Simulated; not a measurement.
# LuGaAs2 (ordered alloy on rocksalt lattice): Wannier runs under varied settings

Which of these Wannier inputs for LuGaAs2 (ordered alloy on rocksalt lattice) end well? Each is run as it stands.

Program: an electronic-structure code. Level of theory: plane waves, PAW; the settings change from run to run, as each input shows. These are calculated values, not measurements.

**1. The starting structure**

The structure is tetragonal, space group P4/mmm (No. 123). The conventional cell has a = 3.898 Å, b = 3.898 Å, c = 5.712 Å, α = 90.00°, β = 90.00°, γ = 90.00°. Around Ga (site symmetry 4/mmm) lie 6 As at 2.76 to 2.86 Å. Around As (site symmetry 4/mmm) lie 4 Lu at 2.76 Å and 2 Ga at 2.86 Å. Around Lu (site symmetry 4/mmm) lie 6 As at 2.76 to 2.86 Å. As (site symmetry 4/mmm) has 4 Ga at 2.76 Å and 2 Lu at 2.86 Å as nearest neighbours.

Coordinates:

```
Ga As Lu
1.0
     3.89763    0.00000    0.00000
     0.00000    3.89763    0.00000
     0.00000    0.00000    5.71187
Ga As Lu
1 2 1
Direct
  0.00000 0.00000 0.00000
  0.00000 0.00000 0.50000
  0.50000 0.50000 0.00000
  0.50000 0.50000 0.50000
```

The cell was relaxed beforehand with r2SCAN; those runs aren't shown. No run includes spin-orbit coupling, which matters for Lu.

**2. Try 1**

input.yaml

```yaml
crystal:
  lattice:
    - [3.8976304047, 0.0, 0.0]
    - [0.0, 3.8976304047, 0.0]
    - [0.0, 0.0, 5.7118711169]
  atoms:
    - { symbol: Ga, position: [0.0, 0.0, 0.0] }
    - { symbol: As, position: [0.0, 0.0, 0.5] }
    - { symbol: Lu, position: [0.5, 0.5, 0.5] }
    - { symbol: As, position: [0.5, 0.5, 0.0] }
kpoints:
  mp_grid: { grid: [6, 6, 4] }
  band_path:
    path:
      - [[0.0, 0.0, 0.0], [-8.626708122022e-51, 0.5, 0.0], [0.5, 0.5, 0.0], [0.0, 0.0, 0.0], [0.0, 0.0, 0.5], [-8.626708122022e-51, 0.5, 0.5], [0.5, 0.5, 0.5], [0.0, 0.0, 0.5]]
      - [[-8.626708122022e-51, 0.5, 0.0], [-8.626708122022e-51, 0.5, 0.5]]
      - [[0.5, 0.5, 0.0], [0.5, 0.5, 0.5]]
    npoints: 10
hamiltonian:
  xc: pbe
scf:
  occupations: { method: fermi_dirac, width: 0.02 }
  n_extra_bands: 16
output:
  forces: false
  stress: false
  eigenvalues: true
  wannier:
    kmesh: [4, 4, 4]
    projections:
      - { species: As, l: s, shell: 4 }
      - { species: As, l: p, shell: 4 }
      - { species: Ga, l: s, shell: 4 }
      - { species: Ga, l: p, shell: 4 }
      - { species: Lu, l: s, shell: 6 }
      - { species: Lu, l: p, shell: 6 }
    minimise: true
    write_hr: true
    conv_tol: 1.0e-08
    max_iter: 3000
    disentanglement: { window: [-13.84, 28.16], frozen_window: [4.16, 13.66] }
```

The run is started by

```sh
$ dft run input.yaml --threads 4 --pin off --max-ram 3686MiB --backend cpu --events-out ev --progress --plain --runs-dir out
```

The log of the run:

```text
Warning: RAYON_NUM_THREADS=4 ignored (pool sized by the plan → 4); use --threads N
Lu: projections on atomic orbitals take those of the free atom [Kr 4d10] 4f14 5s2 5p6 5d1 6s2, of charge +0.00 (hamiltonian.pseudopotentials.projection_atoms); the dataset's partial waves leave at most 5.1e-5 of an orbital's norm unspanned inside its sphere
Lu: the file doesn't list 6p, so it is added from the neutral free atom; the dataset's partial waves leave at most 5.9e-4 of an orbital's norm unspanned inside its sphere
scf.n_extra_bands = 16 over 34 filled bands (N_el = 68.0): the run solves 50 bands
Engine: dft, aarch64-unknown-linux-gnu
Pseudopotentials: kind: paw
Pseudopotential: Ga, paw, valence charge 13, recommended cutoff 420 eV (normal), Ga.paw
Pseudopotential: As, paw, valence charge 15, recommended cutoff 420 eV (normal), As.paw
Pseudopotential: Lu, paw, valence charge 25, recommended cutoff 420 eV (normal), Lu.paw
Functional definition: PBE
  parameter kappa = 0.804
  parameter beta = 0.06672455060314922
  exchange = pbe_x(kappa = kappa, mu = beta*pi^2/3)
  correlation = pbe_c(beta = beta)
Crystal: 4 atoms, lattice volume = 86.772 Å³
Basis set: ecut = 420 eV, 1707 PW (Γ)
Bands: 50, of which v1, the nominal top of the filled ones, is band 34 counted from 1 (33 counted from 0)
Symmetry: 16 space group operations
Space group: P4/mmm (ITA 123), of the structure as read, at distance tolerance 4.4e-5 Å
k-points: 30 of 144
Non-local potential: Ga, projectors of the file, l = 0: 2, l = 1: 2, l = 2: 3, l = 3: 1
Non-local potential: As, projectors of the file, l = 0: 2, l = 1: 2, l = 2: 3, l = 3: 1
Non-local potential: Lu, projectors of the file, l = 0: 3, l = 1: 2, l = 2: 2, l = 3: 3
PAW form: soft (Blöchl's): semilocal exchange-correlation on the pseudo side does not see the compensation charge
PAW one-centre angular grid: Ga, 590 points (default); XC on 64 Gauss nodes
PAW one-centre angular grid: As, 590 points (default); XC on 64 Gauss nodes
PAW one-centre angular grid: Lu, 590 points (default); XC on 64 Gauss nodes
Initial density: superposition of atomic densities (neutral atoms: chi_scale 0, normalization atom), corrected by the library's trained network
Initial wavefunctions: pseudopotential atomic-orbital guess
Functional: x = pbe(κ = 0.804, μ = 0.2195149727645171), c = pbe(β = 0.06672455060314922)
SCF iter   1: F=—  HF=-28230.133162 eV  |F-HF|=—  |Δ(HF+E_count)|=         —  Δρ=1.83e-3  dr2=3.10e-3  ethr=1.77e-3  ⟨swp⟩=6.2  Hψ=6815  notcnv=0  defer=73
preconditioner: auto → Kerker (q_TF=auto, 2.620 Å⁻¹)  [metal: Δε(μ)=0.024 eV  Ē_g=16.632 eV  σ=0.020 eV  W_gap=0.28  n_scr=28 (ndim 8)  ℏωp=27.0 eV  f_vac=0.000  D(μ)=3.55/eV (n_scr^D=28)]
SCF iter   2: F=—  HF=-28230.130986 eV  |F-HF|=—  |Δ(HF+E_count)|=   2.18e-3  Δρ=1.10e-3  dr2=1.10e-3  ethr=4.55e-6  ⟨swp⟩=3.0  Hψ=3587  notcnv=0  defer=235
SCF iter   3: F=—  HF=-28230.131202 eV  |F-HF|=—  |Δ(HF+E_count)|=   2.16e-4  Δρ=6.10e-4  dr2=2.66e-4  ethr=1.62e-6  ⟨swp⟩=2.5  Hψ=2492  notcnv=0  defer=235
SCF iter   4: F=—  HF=-28230.130913 eV  |F-HF|=—  |Δ(HF+E_count)|=   2.89e-4  Δρ=1.84e-4  dr2=2.62e-5  ethr=3.92e-7  ⟨swp⟩=3.0  Hψ=3056  notcnv=0  defer=235
SCF iter   5: F=—  HF=-28230.130917 eV  |F-HF|=—  |Δ(HF+E_count)|=   4.19e-6  Δρ=9.80e-5  dr2=6.33e-6  ethr=3.86e-8  ⟨swp⟩=2.2  Hψ=2060  notcnv=0  defer=235
SCF iter   6: F=—  HF=-28230.130921 eV  |F-HF|=—  |Δ(HF+E_count)|=   3.49e-6  Δρ=2.35e-5  dr2=5.65e-7  ethr=9.31e-9  ⟨swp⟩=2.0  Hψ=1964  notcnv=0  defer=235
SCF iter   7: F=—  HF=-28230.130921 eV  |F-HF|=—  |Δ(HF+E_count)|=   2.98e-7  Δρ=1.36e-5  dr2=1.59e-7  ethr=8.31e-10  ⟨swp⟩=2.5  Hψ=2379  notcnv=0  defer=235
SCF iter   8: F=-28230.130921 eV  HF=-28230.130921 eV  |F-HF|=3.86e-8  |Δ(HF+E_count)|=   6.45e-8  Δρ=5.98e-6  dr2=1.80e-8  ethr=1.47e-10  ⟨swp⟩=11.1  Hψ=7681  notcnv=0
SCF 1 converged in 8 iterations: F = -28230.130921 eV  dr2 = 1.80e-8
NSCF: frozen V_eff on 93 k-points
NSCF: frozen V_eff on 22 k-points
WARN: eigensolver did not converge (k=15): 1 band(s) unlocked after 20 sweeps at ethr=1.32e-12 eV (storage-precision floor; scheduled 1.00e-12 eV) (lowest unlocked band 49, counted from 0; max residual 3.52e-6 eV among the unlocked bands, 3.52e-6 eV over every band; other slots of this pass that fall short are told together in one closing line; warning suppressed until the next SCF loop or pass starts)
WARN: eigensolver did not converge in 2 slots of this pass, the one above among them; of largest residual over every band (k=18): 1 band(s) unlocked (lowest unlocked band 49, counted from 0; max residual 7.17e-6 eV among the unlocked bands, 7.17e-6 eV over every band); of lowest unlocked band (k=15): band 49
the Wannier pass solved 22 of the 64 points of its mesh, and has the states at the others by symmetry: states obtained by the crystal's operations at points that were solved too leave a residual of 3.90e-13 eV (read by the count's bands and the next), within 6.67e-6 eV
NSCF: frozen V_eff on 22 k-points
the Wannier pass solved 22 of the 64 points of its mesh, and has the states at the others by symmetry: states obtained by the crystal's operations at points that were solved too leave a residual of 4.28e-13 eV (read by the count's bands and the next), within 6.67e-6 eV
SCF converged after 8 iterations
Free energy (F): -28230.130921 eV
Harris-Foulkes:  -28230.130921 eV  (|F-HF|=3.86e-8)
Internal energy: -28230.126504 eV  (E = F + TS)
E sigma→0 (E₀):  -28230.128713 eV
Entropy (-TS):   -0.004417 eV (-1.104 meV/atom)
Fermi energy:    11.452559 eV
--- Per-component energies (eV) ---
  E_band       = -470.661840
  E_kinetic    = 742.400552
  E_local      = -12023.252381  (includes V_loc(G=0)·N_el)
  E_nonlocal   = -341.677595
  E_hartree    = 5610.953718
  E_xc         = -447.212988
  E_vxc        = -476.746420  (∫ρ·V_xc dr)
  E_paw        = -13032.504665  (= ΣΔE_a)
  E_vpaw       = 406.702664  (= ΣTr[D̂ρ^β])
  E_aug_tail   = -0.000067  (compensation charges beyond the density's cutoff)
  E_ewald      = -8738.833078
  E_smearing   = -0.004417  (= −TS)
  E_closure    = -0.000000  (closes the sum)
  Σ components = -28230.130921   (vs F -28230.130921, Δ=0.00e0)
--- Band table (eV; the first three rows and the last of 30) ---
  k-point 0: bands = ["-44.3174", "-23.5264", "-23.5228", "-23.4175", "-23.4175", "-23.3951", "-23.1760", "-23.1421", "-23.1421", "-23.0888", "-23.0693", "-15.0666", "-15.0042", "-15.0042", "-3.3493", "-3.2789", "-3.2773", "-3.2636", "-3.2636", "-0.5785", "1.3711", "6.8632", "6.8632", "6.8682", "6.9041", "6.9157", "6.9157", "6.9198", "7.2621", "9.0552", "9.8982", "9.8982", "11.7223", "12.1612", "12.1612", "12.1884", "14.4727", "14.4727", "14.6841", "15.0273", "15.9171", "17.0143", "19.6569", "19.7451", "19.7451", "20.5497", "22.4918", "22.4918", "23.0707", "23.7993"]
  k-point 1: bands = ["-44.3174", "-23.5264", "-23.5228", "-23.4175", "-23.4175", "-23.3958", "-23.1759", "-23.1421", "-23.1421", "-23.0888", "-23.0693", "-15.0669", "-15.0041", "-15.0041", "-3.3446", "-3.2789", "-3.2773", "-3.2638", "-3.2638", "-0.3401", "1.0440", "6.8307", "6.8634", "6.8634", "6.9038", "6.9194", "6.9194", "6.9198", "7.3323", "9.2744", "9.9203", "9.9203", "11.4719", "11.7713", "11.8316", "11.8316", "14.6918", "15.1630", "15.1630", "15.7589", "16.5520", "17.1453", "17.8955", "19.4662", "19.4662", "21.6750", "22.0286", "22.0286", "22.8459", "23.0332"]
  k-point 2: bands = ["-44.3174", "-23.5264", "-23.5228", "-23.4175", "-23.4175", "-23.3964", "-23.1759", "-23.1421", "-23.1421", "-23.0888", "-23.0693", "-15.0671", "-15.0040", "-15.0040", "-3.3399", "-3.2789", "-3.2773", "-3.2639", "-3.2639", "0.1689", "0.4470", "6.8042", "6.8637", "6.8637", "6.9035", "6.9197", "6.9232", "6.9232", "7.9254", "8.3117", "9.9444", "9.9444", "11.5842", "11.5842", "11.8232", "12.4563", "14.6996", "14.8021", "15.8712", "15.8712", "16.1936", "16.5577", "19.3093", "19.3093", "20.7845", "20.9526", "20.9864", "20.9864", "22.6545", "23.4950"]
  k-point 29: bands = ["-44.3136", "-23.5275", "-23.5200", "-23.4179", "-23.4179", "-23.3953", "-23.1752", "-23.1425", "-23.1425", "-23.0883", "-23.0660", "-15.0856", "-15.0856", "-15.0507", "-3.3694", "-3.2948", "-3.2725", "-3.2725", "-3.2360", "1.3337", "2.0757", "6.1021", "6.8836", "6.8836", "6.9240", "6.9246", "6.9246", "6.9349", "6.9700", "7.3104", "7.3104", "9.0351", "9.2701", "9.2701", "13.1596", "14.3719", "14.3719", "14.7131", "15.3325", "17.0605", "17.8996", "18.2146", "18.2146", "20.9827", "21.1587", "21.1600", "21.1600", "25.3657", "25.3657", "25.6171"]
Error: a combination of the trial orbitals is all but absent from the optimal subspace at ik = 0: its weight there is 3.6e-15 of the largest combination's or less, which the computation cannot tell from zero, so that the projections give no starting gauge (the trial orbitals are those of output.wannier.projections, and ik = 0 is k-point 1 of the .win and .amn files); move output.wannier.disentanglement.frozen_window, whose bands are always kept in the subspace
```

Wall time 20 s (4 threads of Arm Neoverse V2, shared host); peak memory 0.5 GiB.

Diagnosis: The run stopped with an error. Some combination of the trial orbitals has almost no weight, at one k point, in the states chosen from the window. Cure: choose trial orbitals that match the bands, or move the windows as the message advises.

(Part 1 of 2 ends here.)
